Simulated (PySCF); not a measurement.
# AlIn (triplet): changing the method, part 2 of 2

PySCF 2.14.0; each run moves one setting of the base script, with the edits that it forces.

## (6) Revtpss (UKS)

Run 4 changes functional: none (Hartree–Fock) → revtpss; SCF type: UHF → UKS; step after the SCF: mp2 → analyze.

Contents of input.py:

```python
from pyscf import gto, dft

mol = gto.M(
    atom='Al 0 0 0; In 0 0 2.456',
    basis='def2-svpd',
    ecp={'In': 'def2-svpd'},
    charge=0,
    spin=2,
    verbose=4,
)
mf = dft.UKS(mol, xc='revtpss')
mf.kernel()
mf.mulliken_pop()
mf.dip_moment()
print('orbital energies (hartree):', [e[max(0, n-3):n+3].round(4) for e, n in zip(mf.mo_energy, mol.nelec)])
```

Run with:

```console
> python input.py
```

Output:

```text
[... 37 set-up lines left out, the same as in an earlier log ...]
XC functionals = revtpss
    J. P. Perdew, A. Ruzsinszky, G. I. Csonka, L. A. Constantin, and J. Sun.,  Phys. Rev. Lett. 103, 026403 (2009)
    J. P. Perdew, A. Ruzsinszky, G. I. Csonka, L. A. Constantin, and J. Sun.,  Phys. Rev. Lett. 106, 179902 (2011)
    J. P. Perdew, A. Ruzsinszky, G. I. Csonka, L. A. Constantin, and J. Sun.,  Phys. Rev. Lett. 103, 026403 (2009)
    J. P. Perdew, A. Ruzsinszky, G. I. Csonka, L. A. Constantin, and J. Sun.,  Phys. Rev. Lett. 106, 179902 (2011)
[... 11 set-up lines left out, the same as in an earlier log ...]
init E= -411.394819832951
[... the frontier-level lines of each cycle are left out ...]

cycle= 1 E= -430.501577998534  delta_E= -19.1  |g|= 1.53  |ddm|= 9.66
cycle= 2 E= -382.302615571122  delta_E= 48.2  |g|= 5.04  |ddm|= 19.6
cycle= 3 E= -431.716264074177  delta_E= -49.4  |g|= 0.649  |ddm|= 19.2
cycle= 4 E= -431.742668695936  delta_E= -0.0264  |g|= 0.497  |ddm|= 2.43
cycle= 5 E= -432.086414662127  delta_E= -0.344  |g|= 0.189  |ddm|= 1.62
cycle= 6 E= -432.108887092985  delta_E= -0.0225  |g|= 0.141  |ddm|= 0.749
cycle= 7 E= -432.132926087873  delta_E= -0.024  |g|= 0.0533  |ddm|= 0.223
cycle= 8 E= -432.137039276204  delta_E= -0.00411  |g|= 0.0174  |ddm|= 0.106
cycle= 9 E= -432.137481408473  delta_E= -0.000442  |g|= 0.00142  |ddm|= 0.0383
cycle= 10 E= -432.13748488036  delta_E= -3.47e-06  |g|= 0.000265  |ddm|= 0.00573
cycle= 11 E= -432.137485166327  delta_E= -2.86e-07  |g|= 8.64e-05  |ddm|= 0.00242
cycle= 12 E= -432.137485236214  delta_E= -6.99e-08  |g|= 4.21e-05  |ddm|= 0.00162
cycle= 13 E= -432.13748524194  delta_E= -5.73e-09  |g|= 4.16e-06  |ddm|= 0.000408
cycle= 14 E= -432.137485241996  delta_E= -5.58e-11  |g|= 7.11e-07  |ddm|= 3.63e-05
Extra cycle  E= -432.137485241997  delta_E= -1.25e-12  |g|= 5.39e-07  |ddm|= 3.93e-06
converged SCF energy = -432.137485241997  <S^2> = 2.0095344  2S+1 = 3.0063495
 ** Mulliken pop       alpha | beta **
pop of  0 Al 1s        0.99978 | 0.99978
pop of  0 Al 2s        0.99356 | 0.99354
pop of  0 Al 3s        0.65973 | 0.67817
pop of  0 Al 4s        0.24253 | 0.08984
pop of  0 Al 5s        0.00402 | 0.02386
pop of  0 Al 2px       0.98682 | 0.98378
pop of  0 Al 2py       0.98682 | 0.98378
pop of  0 Al 2pz       0.98344 | 0.98371
pop of  0 Al 3px       0.18648 | 0.01790
pop of  0 Al 3py       0.18648 | 0.01790
pop of  0 Al 3pz       0.06104 | 0.06723
pop of  0 Al 4px       0.37677 | -0.00197
pop of  0 Al 4py       0.37677 | -0.00197
pop of  0 Al 4pz       0.05893 | 0.08735
pop of  0 Al 3dxy      0.00002 | 0.00001
pop of  0 Al 3dyz      0.00768 | 0.00056
pop of  0 Al 3dz^2     0.00633 | 0.00677
pop of  0 Al 3dxz      0.00768 | 0.00056
pop of  0 Al 3dx2-y2    0.00002 | 0.00001
pop of  0 Al 4dxy      0.00005 | 0.00002
pop of  0 Al 4dyz      0.02175 | -0.00021
pop of  0 Al 4dz^2     0.00776 | 0.00181
pop of  0 Al 4dxz      0.02175 | -0.00021
pop of  0 Al 4dx2-y2    0.00005 | 0.00002
pop of  1 In 4s        1.30098 | 1.30098
pop of  1 In 5s       -0.30031 | -0.30031
pop of  1 In 6s        0.61871 | 0.64376
pop of  1 In 7s        0.25967 | 0.23374
pop of  1 In 8s       -0.01001 | -0.00273
pop of  1 In 4px       0.53520 | 0.54282
pop of  1 In 4py       0.53520 | 0.54282
pop of  1 In 4pz       0.54022 | 0.54028
pop of  1 In 5px       0.46615 | 0.45670
pop of  1 In 5py       0.46615 | 0.45670
pop of  1 In 5pz       0.45973 | 0.45981
pop of  1 In 6px       0.25720 | 0.00041
pop of  1 In 6py       0.25720 | 0.00041
pop of  1 In 6pz       0.08867 | 0.09337
pop of  1 In 7px       0.15741 | 0.00032
pop of  1 In 7py       0.15741 | 0.00032
pop of  1 In 7pz       0.02533 | 0.08958
pop of  1 In 4dxy      0.95871 | 0.96353
pop of  1 In 4dyz      0.95820 | 0.95947
pop of  1 In 4dz^2     0.95428 | 0.95701
pop of  1 In 4dxz      0.95820 | 0.95947
pop of  1 In 4dx2-y2    0.95871 | 0.96353
pop of  1 In 5dxy      0.04154 | 0.03668
pop of  1 In 5dyz      0.05244 | 0.04013
pop of  1 In 5dz^2     0.04664 | 0.04435
pop of  1 In 5dxz      0.05244 | 0.04013
pop of  1 In 5dx2-y2    0.04154 | 0.03668
pop of  1 In 6dxy     -0.00031 | -0.00025
pop of  1 In 6dyz     -0.00610 | 0.00010
pop of  1 In 6dz^2    -0.00102 | 0.00812
pop of  1 In 6dxz     -0.00610 | 0.00010
pop of  1 In 6dx2-y2   -0.00031 | -0.00025
In total            18.00000 | 16.00000
 ** Mulliken atomic charges   ( Nelec_alpha | Nelec_beta ) **
charge of  0Al =     -0.10851  (     7.17624      5.93226 )
charge of  1In =      0.10851  (    10.82376     10.06774 )
Dipole moment(X, Y, Z, Debye): -0.00000, -0.00000,  0.57825
orbital energies (hartree): [array([-0.2539, -0.1509, -0.1509, -0.1298, -0.0576, -0.0576]), array([-0.6795, -0.3451, -0.2302, -0.1202, -0.1092, -0.1092])]
```

It took 12 s on 1 thread, shared host.

Outcome: E(SCF) = -432.137485 Eh, 14 cycles, ⟨S²⟩ = 2.010, μ = 0.58 D.

## (7) Pbe0 (UKS)

Run 5 changes functional: none (Hartree–Fock) → pbe0; SCF type: UHF → UKS; step after the SCF: mp2 → analyze.

Contents of input.py:

```python
from pyscf import gto, dft

mol = gto.M(
    atom='Al 0 0 0; In 0 0 2.456',
    basis='def2-svpd',
    ecp={'In': 'def2-svpd'},
    charge=0,
    spin=2,
    verbose=4,
)
mf = dft.UKS(mol, xc='pbe0')
mf.kernel()
mf.mulliken_pop()
mf.dip_moment()
print('orbital energies (hartree):', [e[max(0, n-3):n+3].round(4) for e, n in zip(mf.mo_energy, mol.nelec)])
```

Run with:

```console
> python input.py
```

Output:

```text
[... 37 set-up lines left out, the same as in an earlier log ...]
XC functionals = pbe0
    C. Adamo and V. Barone.,  J. Chem. Phys. 110, 6158 (1999)
    M. Ernzerhof and G. E. Scuseria.,  J. Chem. Phys. 110, 5029 (1999)
[... 11 set-up lines left out, the same as in an earlier log ...]
init E= -411.387755967304
[... the frontier-level lines of each cycle are left out ...]

cycle= 1 E= -430.937621258586  delta_E= -19.5  |g|= 1.36  |ddm|= 9.45

cycle= 2 E= -388.725959563882  delta_E= 42.2  |g|= 7.02  |ddm|= 19.6
cycle= 3 E= -431.818326135731  delta_E= -43.1  |g|= 0.633  |ddm|= 18.9
cycle= 4 E= -432.015408036076  delta_E= -0.197  |g|= 0.414  |ddm|= 2.26
cycle= 5 E= -432.272069822559  delta_E= -0.257  |g|= 0.176  |ddm|= 1.33
cycle= 6 E= -432.317213162308  delta_E= -0.0451  |g|= 0.0262  |ddm|= 0.366
cycle= 7 E= -432.318206219498  delta_E= -0.000993  |g|= 0.00489  |ddm|= 0.104
cycle= 8 E= -432.318245668183  delta_E= -3.94e-05  |g|= 0.00237  |ddm|= 0.0199
cycle= 9 E= -432.31825463132  delta_E= -8.96e-06  |g|= 0.000796  |ddm|= 0.00754
cycle= 10 E= -432.318258701688  delta_E= -4.07e-06  |g|= 0.000412  |ddm|= 0.00782
cycle= 11 E= -432.318259853775  delta_E= -1.15e-06  |g|= 0.000191  |ddm|= 0.00378
cycle= 12 E= -432.318260381723  delta_E= -5.28e-07  |g|= 7.61e-05  |ddm|= 0.00351
cycle= 13 E= -432.318260467258  delta_E= -8.55e-08  |g|= 1.04e-05  |ddm|= 0.00185
cycle= 14 E= -432.318260468498  delta_E= -1.24e-09  |g|= 9.85e-07  |ddm|= 0.000238
cycle= 15 E= -432.318260468498  delta_E= -1.71e-13  |g|= 1.05e-07  |ddm|= 6.55e-06
Extra cycle  E= -432.318260468498  delta_E= -4.55e-13  |g|= 4.79e-08  |ddm|= 4.9e-07
converged SCF energy = -432.318260468498  <S^2> = 2.0092472  2S+1 = 3.0061585
 ** Mulliken pop       alpha | beta **
pop of  0 Al 1s        0.99977 | 0.99978
pop of  0 Al 2s        0.99391 | 0.99402
pop of  0 Al 3s        0.67038 | 0.71988
pop of  0 Al 4s        0.21802 | 0.04098
pop of  0 Al 5s        0.01874 | 0.04524
pop of  0 Al 2px       0.98768 | 0.98463
pop of  0 Al 2py       0.98768 | 0.98463
pop of  0 Al 2pz       0.98454 | 0.98459
pop of  0 Al 3px       0.17532 | 0.01693
pop of  0 Al 3py       0.17532 | 0.01693
pop of  0 Al 3pz       0.05763 | 0.06371
pop of  0 Al 4px       0.37403 | -0.00190
pop of  0 Al 4py       0.37403 | -0.00190
pop of  0 Al 4pz       0.05796 | 0.07965
pop of  0 Al 3dxy      0.00002 | 0.00001
pop of  0 Al 3dyz      0.00820 | 0.00047
pop of  0 Al 3dz^2     0.00611 | 0.00671
pop of  0 Al 3dxz      0.00820 | 0.00047
pop of  0 Al 3dx2-y2    0.00002 | 0.00001
pop of  0 Al 4dxy      0.00005 | 0.00002
pop of  0 Al 4dyz      0.02328 | -0.00019
pop of  0 Al 4dz^2     0.00754 | 0.00065
pop of  0 Al 4dxz      0.02328 | -0.00019
pop of  0 Al 4dx2-y2    0.00005 | 0.00002
pop of  1 In 4s        1.30073 | 1.30075
pop of  1 In 5s       -0.30008 | -0.30009
pop of  1 In 6s        0.60683 | 0.63896
pop of  1 In 7s        0.27264 | 0.25293
pop of  1 In 8s       -0.00810 | -0.00975
pop of  1 In 4px       0.53520 | 0.54260
pop of  1 In 4py       0.53520 | 0.54260
pop of  1 In 4pz       0.54013 | 0.54025
pop of  1 In 5px       0.46601 | 0.45673
pop of  1 In 5py       0.46601 | 0.45673
pop of  1 In 5pz       0.45960 | 0.45963
pop of  1 In 6px       0.24795 | 0.00059
pop of  1 In 6py       0.24795 | 0.00059
pop of  1 In 6pz       0.08327 | 0.08637
pop of  1 In 7px       0.17373 | 0.00031
pop of  1 In 7py       0.17373 | 0.00031
pop of  1 In 7pz       0.02879 | 0.08572
pop of  1 In 4dxy      0.96276 | 0.96704
pop of  1 In 4dyz      0.96219 | 0.96348
pop of  1 In 4dz^2     0.95885 | 0.96119
pop of  1 In 4dxz      0.96219 | 0.96348
pop of  1 In 4dx2-y2    0.96276 | 0.96704
pop of  1 In 5dxy      0.03745 | 0.03318
pop of  1 In 5dyz      0.04962 | 0.03626
pop of  1 In 5dz^2     0.04247 | 0.04051
pop of  1 In 5dxz      0.04962 | 0.03626
pop of  1 In 5dx2-y2    0.03745 | 0.03318
pop of  1 In 6dxy     -0.00028 | -0.00025
pop of  1 In 6dyz     -0.00322 | 0.00010
pop of  1 In 6dz^2     0.00026 | 0.00832
pop of  1 In 6dxz     -0.00322 | 0.00010
pop of  1 In 6dx2-y2   -0.00028 | -0.00025
In total            18.00000 | 16.00000
 ** Mulliken atomic charges   ( Nelec_alpha | Nelec_beta ) **
charge of  0Al =     -0.08690  (     7.15177      5.93513 )
charge of  1In =      0.08690  (    10.84823     10.06487 )
Dipole moment(X, Y, Z, Debye): -0.00000,  0.00000,  0.46277
orbital energies (hartree): [array([-0.2789, -0.1752, -0.1752, -0.1094, -0.039 , -0.039 ]), array([-0.7705, -0.3826, -0.2563, -0.0998, -0.0821, -0.0821])]
```

Wall time 6.9 s (1 thread, shared host).

Outcome: E(SCF) = -432.318260 Eh, 15 cycles, ⟨S²⟩ = 2.009, μ = 0.46 D.

## (8) All runs together

The summary covers parts 1 to 2.

```csv
run,E(SCF) (hartree),from base (eV),cycles,"gap, α spin (eV)",SCF dipole (D),after the SCF
base,-431.000815,0,18,5.91,0.44,"MP2 correlation -3.100 eV, core frozen"
population analysis,-431.000815,0.0000,18,5.91,0.44,n/a
SCF alone,-431.000815,0.0000,18,5.91,0.44,n/a
pbesol (UKS),-431.598082,not comparable,14,0.40,0.33,n/a
revtpss (UKS),-432.137485,not comparable,14,0.57,0.58,n/a
pbe0 (UKS),-432.318260,not comparable,15,1.79,0.46,n/a
```

Wall time on 1 thread, shared host, start-up included: base 2.4 s; population analysis 1.7 s; SCF alone 1.7 s; pbesol (UKS) 6.5 s; revtpss (UKS) 12 s; pbe0 (UKS) 6.9 s.

In words: The α-spin gap between the frontier levels is 0.4 eV with pbesol (0 % exact exchange) and 1.8 eV with pbe0 (25 %): exact exchange opens it. A lower total energy from another functional means nothing by itself. The dearest run is “revtpss (UKS)”, at 12 s against 2.4 s.
